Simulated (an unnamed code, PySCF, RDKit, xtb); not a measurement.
# CH2F2Si+: a search for the lowest isomer, part 2 of 2

Only the formula CH2F2Si+ is given (charge +1, odd number of electrons). Aim: find the structure of lowest free energy at 298.15 K, then its properties.

xtb, the unnamed code and PySCF; isolated molecules. The steps go on from the part before.

## (12) The ranking

Energies in kcal/mol from c845; G adds the thermal terms to the CCSD(T)/def2-SVP + MP2/def2-TZVPP - MP2/def2-SVP energy. The columns left of the relaxed level are at the tight-binding geometries.

| label | SMILES | spin | GFN2-xTB | HF/STO-3G | r2SCAN-D4/def2-SVP | PBE0-D3(BJ)/def2-SVP | HF/def2-SVP | MP2/def2-SVP | CCSD(T)/def2-SVP + MP2/def2-TZVPP - MP2/def2-SVP | G | share at equilibrium | T1 |
| --- | --- | --- | --- | --- | --- | --- | --- | --- | --- | --- | --- | --- |
| c845 | [CH2][Si+](F)F | doublet | 0.0 | 0.0 | 0.0 | 0.0 | 0.0 | 0.0 | 0.0 | 0.0 | 100.0 % | 0.015 |
| c944 | [F][CH2][Si][F] ‡ | doublet | 31.4 | 11.1 | 42.2 | 38.7 | 50.6 | 49.0 | 50.5 | 50.2 | < 0.1 % | 0.021 |
| c081 | F[CH][SiH+]F | doublet | 27.6 | 20.8 | 42.7 | 41.4 | 49.7 | 50.2 | 52.3 | 51.1 | < 0.1 % | 0.020 |

‡ marks the bonded skeleton alone, with all bonds drawn single: no Lewis structure was assigned that passes a check against the bond lengths.

Lowest found: c845, `[CH2][Si+](F)F`, a doublet of point group C2v. Bond lengths: C1–Si4 1.778 Å, F2–Si4 1.561 Å, F3–Si4 1.561 Å, C1–H5 1.098 Å, C1–H6 1.098 Å. Angles: C1–Si4–F2 122.6°, C1–Si4–F3 122.6°, F2–Si4–F3 114.8°, Si4–C1–H5 120.5°, Si4–C1–H6 120.5°, H5–C1–H6 118.9°.

```xyz
6

C     0.2287    0.7876    0.4842
F     0.5806   -1.9328   -0.5480
F    -1.7907   -0.8424   -0.8778
Si   -0.3375   -0.6894   -0.3287
H    -0.4461    1.6428    0.6206
H     1.2586    0.8589    0.8577
```

## (13) Density, orbitals and dipole (PBE0/def2-TZVPD)

Contents of input.yaml:

```yaml
crystal:
  periodic: [false, false, false]
  atoms:
    - {symbol: C, position_ang: [0.228671, 0.787594, 0.484238]}
    - {symbol: F, position_ang: [0.580555, -1.932760, -0.548020]}
    - {symbol: F, position_ang: [-1.790660, -0.842427, -0.877799]}
    - {symbol: Si, position_ang: [-0.337461, -0.689437, -0.328685]}
    - {symbol: H, position_ang: [-0.446124, 1.642756, 0.620645]}
    - {symbol: H, position_ang: [1.258570, 0.858895, 0.857711]}
basis:
  gaussian:
    orbitals: def2-TZVPD
total_charge: 1
magnetization:
  spin_polarized: true
  initial_magnetization: 1
hamiltonian:
  xc: {name: PBE0}
output: {forces: true, orbitals: {seedname: orbitals}}
```

Started as:

```
dft run input.yaml --threads 1 --pin off --max-ram 2610MiB --events-out events.jsonl --progress --plain --runs-dir runs
```

Standard output (excerpt; [...] marks lines left out):

```text
Warning: RAYON_NUM_THREADS=1 ignored (pool sized by the plan → 1); use --threads N
Functional definition: PBE0
  name "PBE0"
[...]
966 factors; their error is unknown
[...]
mean field -14367.18793276 eV, -527.9844180991 hartree, gradient 4.6e-5 eV, S^2 0.753494; 0 other end points of the search recorded, 0 dependent functions left out
[...]
reference -14367.18796686 eV, -527.9844193524 hartree; 20, 19 occupied and 158, 159 virtual orbitals, 966 factors
Total energy: -14367.18796686 eV, -527.9844193524 hartree
Atom 0 at     0.228671     0.787594     0.484238 Å, force     0.087180     0.227579     0.125171 eV/Å
Atom 1 at     0.580555    -1.932760    -0.548020 Å, force    -0.701821     0.971105     0.176351 eV/Å
Atom 2 at    -1.790660    -0.842427    -0.877799 Å, force     1.124471     0.131421     0.430381 eV/Å
Atom 3 at    -0.337461    -0.689437    -0.328685 Å, force    -0.381921    -0.996394    -0.548269 eV/Å
Atom 4 at    -0.446124     1.642756     0.620645 Å, force     0.215036    -0.295127    -0.053014 eV/Å
Atom 5 at     1.258570     0.858895     0.857711 Å, force    -0.342945    -0.038584    -0.130620 eV/Å
Dipole moment:     0.260686     0.680139     0.374306 e Å
```

Run time: 19 s. Hardware: 1 thread of AMD EPYC (Zen 3), shared host; peak memory 0.4 GiB.

## (14) Frequencies after a tight-binding relaxation (GFN2-xTB)

Contents of start.xyz:

```xyz
6
c845
C      0.228671     0.787594     0.484238
F      0.580555    -1.932760    -0.548020
F     -1.790660    -0.842427    -0.877799
Si    -0.337461    -0.689437    -0.328685
H     -0.446124     1.642756     0.620645
H      1.258570     0.858895     0.857711
```

Started as:

```
xtb start.xyz --gfn 2 --ohess tight --chrg 1 --uhf 1
```

Standard output (excerpt; [...] marks lines left out):

```text
* xtb version 6.7.1
[...]
          :  # basis functions                  24          :
[...]
          :  # electrons                        23          :
[...]
          :  Hamiltonian                  GFN2-xTB          :
[...]
          :  net charge                          1          :
          :  unpaired electrons                  1          :
[...]
   *** convergence criteria satisfied after 13 iterations ***
[...]
   *** GEOMETRY OPTIMIZATION CONVERGED AFTER 8 ITERATIONS ***
[...]
   *** convergence criteria satisfied after 3 iterations ***
[...]
         ::                     SUMMARY                     ::
         :::::::::::::::::::::::::::::::::::::::::::::::::::::
         :: total energy             -13.897731692748 Eh    ::
         :: gradient norm              0.000269038839 Eh/a0 ::
         :: HOMO-LUMO gap              4.419026972372 eV    ::
         ::.................................................::
         :: SCC energy               -13.991862993240 Eh    ::
         :: -> isotropic ES            0.148786656631 Eh    ::
         :: -> anisotropic ES         -0.012585047678 Eh    ::
         :: -> anisotropic XC         -0.009032130787 Eh    ::
         :: -> dispersion             -0.002067124692 Eh    ::
         :: repulsion energy           0.094131300492 Eh    ::
         :: add. restraining           0.000000000000 Eh    ::
         :: total charge               1.000000000000 e     ::
         :::::::::::::::::::::::::::::::::::::::::::::::::::::
[...]
        12        1.0000           -0.6565057             -17.8644 (HOMO)
        13                         -0.4941095             -13.4454 (LUMO)
[...]
     #   Z          covCN         q      C6AA      α(0)
     1   6 C        2.733    -0.065    29.586     8.905
     2   9 F        0.706    -0.049     9.798     3.696
     3   9 F        0.706    -0.049     9.798     3.696
     4  14 Si       2.295     0.711   168.447    28.001
     5   1 H        0.925     0.226     0.977     1.545
     6   1 H        0.925     0.226     0.977     1.545
[...]
          | TOTAL ENERGY              -13.897731692748 Eh   |
          | TOTAL ENTHALPY            -13.863050781506 Eh   |
          | TOTAL FREE ENERGY         -13.897149077259 Eh   |
          | GRADIENT NORM               0.000269039667 Eh/α |
[...]
```

## (15) Electronic excitations (TD-B3LYP/def2-SVPD)

Contents of mol.xyz:

```xyz
6

C      0.228671     0.787594     0.484238
F      0.580555    -1.932760    -0.548020
F     -1.790660    -0.842427    -0.877799
Si    -0.337461    -0.689437    -0.328685
H     -0.446124     1.642756     0.620645
H      1.258570     0.858895     0.857711
```

Contents of job.py:

```python
from pyscf import gto, dft, tdscf

mol = gto.M(
    atom='mol.xyz',
    charge=1,
    verbose=3,
    basis='def2-svpd',
    spin=1,
    max_memory=1860,
)

ks = dft.UKS(mol, xc='b3lyp')
ks = ks.density_fit(auxbasis='def2-universal-jkfit')
ks.grids.level = 2
ks.max_cycle = 100
ks.kernel()
if not ks.converged:
    ks = ks.newton().run(ks.mo_coeff, ks.mo_occ)

etot = ks.e_tot
print('E = %.10f Eh' % etot)

td = ks.TDA()
td.nstates = 5
td.kernel()
td.analyze()
roots = td.e * 27.211386
osc = td.oscillator_strength()
print('state   eV      nm      f')
for i, (w, f) in enumerate(zip(roots, osc), 1):
    print('%3d %9.4f %8.1f %9.5f' % (i, w, 1239.842 / w, f))
```

Started as:

```
OMP_NUM_THREADS=1 python job.py
```

Standard output:

```text
WARN: HOMO -0.25335497106096 >= LUMO -0.253354971060959

converged SCF energy = -527.969071505778  <S^2> = 0.75239456  2S+1 = 2.0023931
E = -527.9690715058 Eh
Excitation energies (eV)
[4.98088522 5.2404083  5.33290436 6.01690701 6.58102735]

** Excitation energies and oscillator strengths **
state   eV      nm      f
  1    4.9809    248.9   0.00111
  2    5.2404    236.6   0.01853
  3    5.3329    232.5   0.00000
  4    6.0169    206.1   0.08823
  5    6.5810    188.4   0.00000
```

The roots found:

| excited state | energy (eV) | strength |
| --- | --- | --- |
| 1 | 4.981 | 0.0011 |
| 2 | 5.240 | 0.0185 |
| 3 | 5.333 | 0.0000 |
| 4 | 6.017 | 0.0882 |
| 5 | 6.581 | 0.0000 |

## (16) One electron fewer at the same geometry (PBE0/def2-TZVPD)

Changes to input.yaml since step 13:

```diff
@@ -12,8 +12,4 @@
     orbitals: def2-TZVPD
-total_charge: 1
-magnetization:
-  spin_polarized: true
-  initial_magnetization: 1
+total_charge: 2
 hamiltonian:
   xc: {name: PBE0}
-output: {forces: true, orbitals: {seedname: orbitals}}
```

Started as:

```
dft run input.yaml --threads 1 --pin off --max-ram 2610MiB --events-out events.jsonl --progress --plain --runs-dir runs
```

Standard output:

```text
Warning: RAYON_NUM_THREADS=1 ignored (pool sized by the plan → 1); use --threads N
Functional definition: PBE0
  name "PBE0"
  parameter a = 0.25
  parameter kappa = 0.804
  parameter beta = 0.06672455060314922
  exchange = (1 - a)*pbe_x(kappa = kappa, mu = beta*pi^2/3) + a*exact_x
  correlation = pbe_c(beta = beta)
966 factors; their error is unknown
mean field evaluation 1: about -14328.6865 eV, gradient 1.2e2 eV
mean field evaluation 2: about -14172.0521 eV, gradient 2.9e2 eV
mean field evaluation 4: about -14348.9189 eV, gradient 1.1e1 eV
mean field evaluation 8: about -14349.2030 eV, gradient 3.6e-1 eV
mean field -14349.20324370 eV, -527.3234929666 hartree, gradient 7.0e-5 eV, S^2 0.000000; 0 other end points of the search recorded, 0 dependent functions left out
reference -14349.20327336 eV, -527.3234940567 hartree; 19, 19 occupied and 159, 159 virtual orbitals, 966 factors
Total energy: -14349.20327336 eV, -527.3234940567 hartree
```

It took 9.3 s on 1 thread of AMD EPYC (Zen 3), shared host; peak memory 0.43 GiB.

Difference from the parent: 17.98 eV. Only this spin of the product was run; a higher spin can lie lower.

## (17) One electron more at the same geometry (PBE0/def2-TZVPD)

Changes to input.yaml since step 16:

```diff
@@ -10,6 +10,4 @@
 basis:
-  gaussian:
-    orbitals: def2-TZVPD
-total_charge: 2
-hamiltonian:
-  xc: {name: PBE0}
+  gaussian: {orbitals: def2-TZVPD}
+hamiltonian: {xc: {name: PBE0}}
+scf: {lower_state_search: off}
```

Started as:

```
dft run input.yaml --threads 1 --pin off --max-ram 2610MiB --events-out events.jsonl --progress --plain --runs-dir runs
```

Standard output (excerpt; [...] marks lines left out):

```text
Warning: RAYON_NUM_THREADS=1 ignored (pool sized by the plan → 1); use --threads N
Functional definition: PBE0
  name "PBE0"
[...]
966 factors; their error is unknown
[...]
mean field -14375.73900789 eV, -528.2986643140 hartree, gradient 1.5e-6 eV, S^2 0.000000; 0 other end points of the search recorded, 0 dependent functions left out
reference -14375.73904477 eV, -528.2986656694 hartree; 20, 20 occupied and 158, 158 virtual orbitals, 966 factors
Total energy: -14375.73904477 eV, -528.2986656694 hartree
Checks for a lower state left out: stability, starts, cluster_reference, orbital_swaps, neighbouring_geometries, increment
```

Run time: 5.7 s. Hardware: 1 thread of AMD EPYC (Zen 3), shared host; peak memory 0.43 GiB.

Parent less the species with the added electron: 8.55 eV.

## (18) The quartet at the same geometry (PBE0/def2-TZVPD)

Contents of input.yaml:

```yaml
crystal:
  periodic: [false, false, false]
  atoms:
    - symbol: C
      position_ang: [0.228671, 0.787594, 0.484238]
    - symbol: F
      position_ang: [0.580555, -1.932760, -0.548020]
    - symbol: F
      position_ang: [-1.790660, -0.842427, -0.877799]
    - symbol: Si
      position_ang: [-0.337461, -0.689437, -0.328685]
    - symbol: H
      position_ang: [-0.446124, 1.642756, 0.620645]
    - symbol: H
      position_ang: [1.258570, 0.858895, 0.857711]
basis:
  gaussian: {orbitals: def2-TZVPD}
magnetization: {spin_polarized: true, initial_magnetization: 3}
total_charge: 1
hamiltonian: {xc: {name: PBE0}}
```

Started as:

```
dft run input.yaml --threads 1 --pin off --max-ram 2610MiB --events-out events.jsonl --progress --plain --runs-dir runs
```

Standard output:

```text
Warning: RAYON_NUM_THREADS=1 ignored (pool sized by the plan → 1); use --threads N
Functional definition: PBE0
  name "PBE0"
  parameter a = 0.25
  parameter kappa = 0.804
  parameter beta = 0.06672455060314922
  exchange = (1 - a)*pbe_x(kappa = kappa, mu = beta*pi^2/3) + a*exact_x
  correlation = pbe_c(beta = beta)
966 factors; their error is unknown
mean field evaluation 1: about -14347.8563 eV, gradient 6.2e1 eV
mean field evaluation 2: about -14298.7958 eV, gradient 1.3e2 eV
mean field evaluation 4: about -14358.8842 eV, gradient 7.5e0 eV
mean field evaluation 8: about -14359.1436 eV, gradient 2.9e-1 eV
mean field evaluation 16: about -14359.1633 eV, gradient 2.4e-4 eV
mean field evaluation 32: about -14359.0606 eV, gradient 4.6e0 eV
mean field -14359.16325444 eV, -527.6895166102 hartree, gradient 3.2e-5 eV, S^2 3.759439; 4 other end points of the search recorded, 0 dependent functions left out
reference -14359.16330395 eV, -527.6895184298 hartree; 21, 18 occupied and 157, 160 virtual orbitals, 966 factors
Total energy: -14359.16330395 eV, -527.6895184298 hartree
```

Wall time 29 s (1 thread of AMD EPYC (Zen 3), shared host); peak memory 0.43 GiB.

It lies 8.02 eV above the doublet.

## (19) Stability of the SCF solution (PBE0/def2-SVP)

Contents of job.py:

```python
from pyscf import gto, dft

mol = gto.M(
    atom='''
C      0.228671     0.787594     0.484238
F      0.580555    -1.932760    -0.548020
F     -1.790660    -0.842427    -0.877799
Si    -0.337461    -0.689437    -0.328685
H     -0.446124     1.642756     0.620645
H      1.258570     0.858895     0.857711
''',
    spin=1,
    verbose=3,
    basis='def2-svp',
    charge=1,
    max_memory=1860,
)

myscf = dft.UKS(mol)
myscf.xc = 'pbe0'
myscf = myscf.density_fit(auxbasis='def2-universal-jkfit')
myscf.grids.level = 3
myscf.max_cycle = 100
myscf.kernel()
if not myscf.converged:
    myscf = myscf.newton().run(myscf.mo_coeff, myscf.mo_occ)

energy = myscf.e_tot
print(f'total energy: {energy:.8f} hartree')
mo_i, mo_e, stable_i, stable_e = myscf.stability(internal=True, external=True, return_status=True)
print('stable: internal', stable_i, 'external', stable_e)
```

Started as:

```
OMP_NUM_THREADS=1 python job.py
```

Standard output:

```text
WARN: HOMO -0.253443895959403 >= LUMO -0.253443895959403

converged SCF energy = -527.57194260178  <S^2> = 0.75282485  2S+1 = 2.0028229
total energy: -527.57194260 hartree
<class 'pyscf.df.df_jk.DFUKS'> wavefunction is stable in the internal stability analysis
<class 'pyscf.df.df_jk.DFUKS'> wavefunction is stable in the real -> complex stability analysis
<class 'pyscf.df.df_jk.DFUKS'> wavefunction has an UHF/UKS -> GHF/GKS instability
stable: internal True external False
```

The stability test raises a flag; for an open shell a flag towards a general spinor solution can be the free rotation of the spin.

## (20) Results

The summary covers parts 1 to 2.

| quantity | value |
| --- | --- |
| lowest structure found | [CH2][Si+](F)F, doublet, C2v |
| next finalist | [F][CH2][Si][F] ‡, doublet, 50.2 kcal/mol higher in G |
| share at equilibrium, among the finalists | 100.0 % |
| funnel | 22 starts, 12 minima at GFN2-xTB, 5 screening runs, 3 relaxed, 3 ranked |
| harmonic wavenumbers, lowest and highest (PBE0-D3(BJ)/def2-SVP) | 216 and 3279 cm⁻¹ |
| rotational constants, same geometry | 0.2496, 0.2235, 0.1179 cm⁻¹ |
| HOMO energy (highest over α and β) (PBE0/def2-TZVPD) | -15.24 eV |
| LUMO energy (lowest over α and β) (PBE0/def2-TZVPD) | -10.71 eV |
| lowest excitation (TD-B3LYP/def2-SVPD) | 4.98 eV (f = 0.001) |
| strongest of the states computed, same level | 6.02 eV (f = 0.088) |
| vertical ionisation energy (to the singlet ion of charge +2) | 17.98 eV |
| vertical recombination energy (electron added) | 8.55 eV |
| vertical quartet less doublet | +8.02 eV |

What this shows: `[CH2][Si+](F)F` comes out lowest. Among the finalists first place is clear (50.2 kcal/mol); structures outside the list aren't covered. GFN2-xTB, HF/STO-3G, r2SCAN-D4/def2-SVP, PBE0-D3(BJ)/def2-SVP, HF/def2-SVP and MP2/def2-SVP already put its bonding pattern lowest among the structures in one piece. The stability test raises a flag; for an open shell a flag towards a general spinor solution can be the free rotation of the spin. The search is not exhaustive (a finite list of starts, one conformer a finalist), so a lower isomer can't be ruled out. Patterns outside the rules of the enumeration were met only by chance.

‡ marks the bonded skeleton alone, with all bonds drawn single: no Lewis structure was assigned that passes a check against the bond lengths.
